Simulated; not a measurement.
# PbS: how the settings move a single-point run, part 2 of 2

Question: which choices in the input matter for PbS? The cell is built on a prototype (CsCl type) and needn't be the phase found in nature.

Reference level DFT, HSE06, plane waves, PAW.

## (5) Changed: exchange pbe, correlation pbe, coeff 0.75, omega 0.2078

File input.yaml:

```yaml
crystal:
  lattice:
    - [3.6351320337, 0.0, 0.0]
    - [0.0, 3.6351320337, 0.0]
    - [0.0, 0.0, 3.6351320337]
  atoms:
    - { symbol: Pb, position: [0.0, 0.0, 0.0] }
    - { symbol: S, position: [0.5, 0.5, 0.5] }
kpoints:
  mp_grid: { grid: [4, 4, 4] }
hamiltonian:
  xc:
    exchange: pbe
    correlation: pbe
    exx: { coeff: 0.75, omega: 0.2078 }
scf:
  occupations: { method: fermi_dirac, width: 0.02 }
  n_extra_bands: 4
output:
  forces: true
  stress: true
  eigenvalues: true
```

Launch:

```
$ dft run input.yaml --threads 4 --pin off --max-ram 3686MiB --backend cpu --events-out ev --progress --plain --runs-dir out
```

Output, shortened:

```text
Warning: output.stress: scf.convergence.dr2_threshold = 1e-7 eV (the SCF's general default) is looser than the 2e-10 eV advised for a printed stress (1e-10 eV for each atom of the cell: 2). What an SCF threshold leaves in a stress goes as its square root, and in the free energy as the [...]
Warning: output.stress: scf.exx.energy_threshold = 1e-6 eV is looser than the 2e-8 eV advised for a stress under a hybrid functional (1e-8 eV for each atom of the cell: 2). Every SCF of the exchange loop can meet its threshold on dr2 while the loop round them stops early: no threshold on [...]
Warning: RAYON_NUM_THREADS=4 ignored (pool sized by the plan → 4); use --threads N
scf.n_extra_bands = 4 over 10 filled bands (N_el = 20.0): the run solves 14 bands
[...]
Pseudopotentials: kind: paw
Pseudopotential: Pb, paw, valence charge 14, recommended cutoff 420 eV (normal), Pb.paw
Pseudopotential: S, paw, valence charge 6, recommended cutoff 420 eV (normal), S.paw
Functional definition: unnamed
[...]
Crystal: 2 atoms, lattice volume = 48.035 Å³
Basis set: ecut = 420 eV, 925 PW (Γ), exchange–correlation on 50×50×50 points (8 copies of the dense FFT grid, shifted against one another)
[...]
SCF iter   2: F=-12821.562248 eV  HF=-12821.562248 eV  |F-HF|=9.04e-10  |Δ(HF+E_count)|=   1.68e-9  Δρ=2.44e-6  dr2=1.58e-9  ethr=5.43e-11  ⟨swp⟩=3.5  Hψ=269  notcnv=0
[...]
hybrid outer 4: dexx = +8.282e-9 eV, tail = 3.64e-9 eV, Δε = 1.68e-4 eV (about 3.40e-5 eV left of the loop's levels), ΔF = 1.05e-30 eV/Å (tail 6.80e-31)
hybrid SCF converged: 4 outer / 23 inner (+4 warm-up), last move |dexx| = 8.28e-9 eV, tail = 3.64e-9 eV
Stability not checked: this state was not tested for a lower state beside it, because the functional holds exact exchange (a hybrid, or Hartree-Fock), whose exchange loop this test does not read (fock_operator; see scf.lower_state_search)
Free energy (F): -12821.562248 eV
Frozen-core exchange: fock
[...]
E sigma→0 (E₀):  -12821.562248 eV
Fermi energy:    8.491392 eV
[...]
--- Forces (eV/Å), atoms counted from 1 ---
  atom   1  Pb    -0.00000000     0.00000000     0.00000000
  atom   2  S      0.00000000    -0.00000000     0.00000000
[...]
--- Stress (GPa, compression-positive) ---
       -2.498374      -0.000000       0.000000
        0.000000      -2.498374       0.000000
        0.000000       0.000000      -2.498374
  P = ⅓ Tr σ = -2.4984 GPa (-24.984 kbar)
--- Band table (eV; the first three rows and the last of 10) ---
  k-point 0: bands = ["-14.1913", "-14.1913", "-13.9960", "-13.9960", "-13.9960", "-9.4875", "0.2430", "5.5615", "5.5615", "5.5615", "15.6208", "15.6208", "17.7621", "17.7621"]
[...]
```

It took 19 s on 4 threads of an x86-64 CPU, shared host; peak memory 0.74 GiB.

Total energies don't compare across a change of functional; the pressure goes from -1.6 to -2.5 GPa and a gap of 0.81 eV opens on the mesh. At this fixed cell a lower pressure means that this functional prefers a smaller volume than the reference.

## (6) Variant: q_mesh [2, 2, 2]

File input.yaml:

```yaml
crystal:
  lattice:
    - [3.6351320337, 0.0, 0.0]
    - [0.0, 3.6351320337, 0.0]
    - [0.0, 0.0, 3.6351320337]
  atoms:
    - { symbol: Pb, position: [0.0, 0.0, 0.0] }
    - { symbol: S, position: [0.5, 0.5, 0.5] }
kpoints:
  mp_grid: { grid: [4, 4, 4] }
hamiltonian:
  xc: hse06
scf:
  occupations: { method: fermi_dirac, width: 0.02 }
  n_extra_bands: 4
  exx: { q_mesh: [2, 2, 2] }
output:
  forces: true
  stress: true
  eigenvalues: true
```

Launch:

```
$ dft run input.yaml --threads 4 --pin off --max-ram 3686MiB --backend cpu --events-out ev --progress --plain --runs-dir out
```

Output, shortened:

```text
Warning: scf.exx.q_mesh [2, 2, 2] is not taken up, since a mesh coarser than the k-mesh can give wrong forces and states. The exchange is summed over the k-mesh [4, 4, 4], as with the key left out
Warning: output.stress: scf.convergence.dr2_threshold = 1e-7 eV (the SCF's general default) is looser than the 2e-10 eV advised for a printed stress (1e-10 eV for each atom of the cell: 2). What an SCF threshold leaves in a stress goes as its square root, and in the free energy as the [...]
Warning: output.stress: scf.exx.energy_threshold = 1e-6 eV is looser than the 2e-8 eV advised for a stress under a hybrid functional (1e-8 eV for each atom of the cell: 2). Every SCF of the exchange loop can meet its threshold on dr2 while the loop round them stops early: no threshold on [...]
Warning: RAYON_NUM_THREADS=4 ignored (pool sized by the plan → 4); use --threads N
scf.n_extra_bands = 4 over 10 filled bands (N_el = 20.0): the run solves 14 bands
[...]
[... 4 set-up lines as earlier in the session ...]
[...]
Crystal: 2 atoms, lattice volume = 48.035 Å³
[...]
hybrid outer 1: dexx = +5.086e-3 eV, tail = 1.02e-5 eV
[...]
Frozen-core exchange: fock
[...]
SCF iter   4: F=-12813.061783 eV  HF=-12813.061783 eV  |F-HF|=1.93e-10  |Δ(HF+E_count)|=   3.99e-9  Δρ=9.29e-7  dr2=3.67e-10  ethr=4.90e-11  ⟨swp⟩=3.2  Hψ=325  notcnv=0
[...]
hybrid outer 2: dexx = +8.362e-8 eV, tail = 3.24e-9 eV, Δε = 3.43e-3 eV (about 8.08e-5 eV left of the loop's levels)
hybrid SCF converged: 2 outer / 10 inner (+5 warm-up), last move |dexx| = 8.36e-8 eV, tail = 3.24e-9 eV
Stability not checked: this state was not tested for a lower state beside it, because the functional holds exact exchange (a hybrid, or Hartree-Fock), whose exchange loop this test does not read (fock_operator; see scf.lower_state_search)
Free energy (F): -12813.061783 eV
Frozen-core exchange: fock
[...]
E sigma→0 (E₀):  -12813.061740 eV
Entropy (-TS):   -0.000087 eV (-0.043 meV/atom)
Fermi energy:    8.713031 eV
[...]
--- Forces (eV/Å), atoms counted from 1 ---
  atom   1  Pb    -0.00000000     0.00000000     0.00000000
  atom   2  S      0.00000000     0.00000000     0.00000000
[...]
--- Stress (GPa, compression-positive) ---
       -1.640130       0.000000       0.000000
        0.000000      -1.640130       0.000000
        0.000000       0.000000      -1.640130
  P = ⅓ Tr σ = -1.6401 GPa (-16.401 kbar)
--- Band table (eV; the first three rows and the last of 10) ---
  k-point 0: bands = ["-9.9172", "-9.9172", "-9.7032", "-9.7032", "-9.7032", "-5.9111", "1.6923", "6.8703", "6.8703", "6.8703", "14.9384", "14.9384", "16.4198", "16.4198"]
[...]
```

It took 15 s on 4 threads of an x86-64 CPU, shared host; peak memory 0.73 GiB.

The log says that the typed q mesh is not taken up, so this run repeats the reference.

## (7) Changing settings: symmetry.detect false

File input.yaml:

```yaml
crystal:
  lattice:
    - [3.6351320337, 0.0, 0.0]
    - [0.0, 3.6351320337, 0.0]
    - [0.0, 0.0, 3.6351320337]
  atoms:
    - { symbol: Pb, position: [0.0, 0.0, 0.0] }
    - { symbol: S, position: [0.5, 0.5, 0.5] }
  symmetry: { detect: false }
kpoints:
  mp_grid: { grid: [4, 4, 4] }
hamiltonian:
  xc: hse06
scf:
  occupations: { method: fermi_dirac, width: 0.02 }
  n_extra_bands: 4
output:
  forces: true
  stress: true
  eigenvalues: true
```

Launch:

```
$ dft run input.yaml --threads 4 --pin off --max-ram 3686MiB --backend cpu --events-out ev --progress --plain --runs-dir out
```

Output, shortened:

```text
Warning: a hybrid functional in a run whose symmetry group does not fold −k onto k at every point of the mesh: there the points k and −k of kpoints.mp_grid are solved apart, and the exchange loop can end, converged, in a state whose levels at the two differ, below the state that time [...]
Warning: output.stress: scf.convergence.dr2_threshold = 1e-7 eV (the SCF's general default) is looser than the 2e-10 eV advised for a printed stress (1e-10 eV for each atom of the cell: 2). What an SCF threshold leaves in a stress goes as its square root, and in the free energy as the [...]
Warning: output.stress: scf.exx.energy_threshold = 1e-6 eV is looser than the 2e-8 eV advised for a stress under a hybrid functional (1e-8 eV for each atom of the cell: 2). Every SCF of the exchange loop can meet its threshold on dr2 while the loop round them stops early: no threshold on [...]
Warning: RAYON_NUM_THREADS=4 ignored (pool sized by the plan → 4); use --threads N
scf.n_extra_bands = 4 over 10 filled bands (N_el = 20.0): the run solves 14 bands
[...]
[... 4 set-up lines as earlier in the session ...]
[...]
hybrid outer 1: dexx = +5.087e-3 eV, tail = 1.01e-5 eV
[...]
Frozen-core exchange: fock
[...]
SCF iter   5: F=-12813.061783 eV  HF=-12813.061783 eV  |F-HF|=3.46e-11  |Δ(HF+E_count)|=   1.41e-9  Δρ=4.48e-7  dr2=6.57e-11  ethr=1.00e-12  ⟨swp⟩=4.3  Hψ=2389  notcnv=0
[...]
hybrid outer 2: dexx = +8.991e-8 eV, tail = 2.60e-9 eV, Δε = 3.39e-3 eV (about 7.02e-5 eV left of the loop's levels), ΔF = 2.79e-4 eV/Å (tail 8.18e-5)
hybrid SCF converged: 2 outer / 11 inner (+5 warm-up), last move |dexx| = 8.99e-8 eV, tail = 2.60e-9 eV
Stability not checked: this state was not tested for a lower state beside it, because the functional holds exact exchange (a hybrid, or Hartree-Fock), whose exchange loop this test does not read (fock_operator; see scf.lower_state_search)
Free energy (F): -12813.061783 eV
Frozen-core exchange: fock
[...]
E sigma→0 (E₀):  -12813.061740 eV
Entropy (-TS):   -0.000087 eV (-0.043 meV/atom)
Fermi energy:    8.713027 eV
[...]
--- Forces (eV/Å), atoms counted from 1 ---
  atom   1  Pb     0.00000224    -0.00000211     0.00000561
  atom   2  S      0.00000271     0.00000501    -0.00000053
[...]
--- Stress (GPa, compression-positive) ---
       -1.640663       0.000001       0.000001
        0.000001      -1.640662       0.000017
        0.000001       0.000017      -1.640668
  P = ⅓ Tr σ = -1.6407 GPa (-16.407 kbar)
--- Band table (eV; the first three rows and the last of 64) ---
  k-point 0: bands = ["-9.9173", "-9.9173", "-9.7032", "-9.7032", "-9.7032", "-5.9111", "1.6923", "6.8703", "6.8703", "6.8703", "14.9384", "14.9384", "16.4198", "16.4198"]
[...]
```

It took 56 s on 4 threads, shared host; peak memory 1.3 GiB.

Same state: the changed use of symmetry leaves the energy within 0.5 meV/atom.

## (8) All runs together

The summary covers parts 1 to 2.

| run | ending | energy change | pressure (GPa) | gap (eV) | force (eV/Å) | cycles | time |
| --- | --- | --- | --- | --- | --- | --- | --- |
| reference | converged | 0 | -1.6 | 0.00 | 0.00 | 15 | 15 s |
| 1: exchange pbe, correlation pbe, coeff 1.0 | converged | not comparable | -3.7 | 3.95 | 0.00 | 29 | 36 s |
| 2: exchange pbe, correlation pbe, coeff 0.3, omega 0.5 | converged | not comparable | -1.2 | 0.00 | 0.00 | 14 | 15 s |
| 3: exchange pbe, correlation pbe, coeff 0.75, omega 0.2078 | converged | not comparable | -2.5 | 0.81 | 0.00 | 27 | 19 s |
| 4: q_mesh [2, 2, 2] | converged | - | -1.6 | 0.00 | 0.00 | 15 | 15 s |
| 5: symmetry.detect false | converged | 0.0 meV/atom | -1.6 | 0.00 | 0.00 | 16 | 56 s |

Times don't compare one to one where runs were asked for different outputs or read a saved state (see the inputs); cycles may leave out searches for a lower state.

Residual by cycle in the longest SCF loop of each run; runs are numbered as in the table. The quantity is the density residual dr2, in eV.

| cycle | reference | run 1 | run 2 | run 3 | run 4 | run 5 |
| --- | --- | --- | --- | --- | --- | --- |
| 1 | 0.017 | 8.9e-5 | 0.003 | 2.1e-4 | 0.017 | 0.0171 |
| 2 | 0.0024 | 2.9e-5 | 5.4e-4 | 2.8e-5 | 0.0024 | 0.0024 |
| 3 | 8.9e-4 | 5.3e-6 | 2.9e-6 | 1.7e-5 | 8.9e-4 | 8.6e-4 |
| 4 | 1.6e-5 | 5.2e-7 | 3.4e-7 | 1.6e-5 | 1.6e-5 | 1.5e-5 |
| 5 | 9.0e-6 | 2.3e-8 | 1.0e-8 | 2.1e-6 | 9.0e-6 | 9.0e-6 |
| 6 | 9.0e-7 | 2.0e-9 | - | 8.3e-7 | 9.0e-7 | 8.5e-7 |
| 7 | - | - | - | 6.2e-7 | - | - |
| 8 | - | - | - | 5.0e-7 | - | - |
| 9 | - | - | - | 4.2e-8 | - | - |
| 10 | - | - | - | 2.8e-8 | - | - |
| 11 | - | - | - | 1.4e-8 | - | - |
| 12 | - | - | - | 2.4e-10 | - | - |

**Reading.** «symmetry.detect false» leaves the energy as it was.
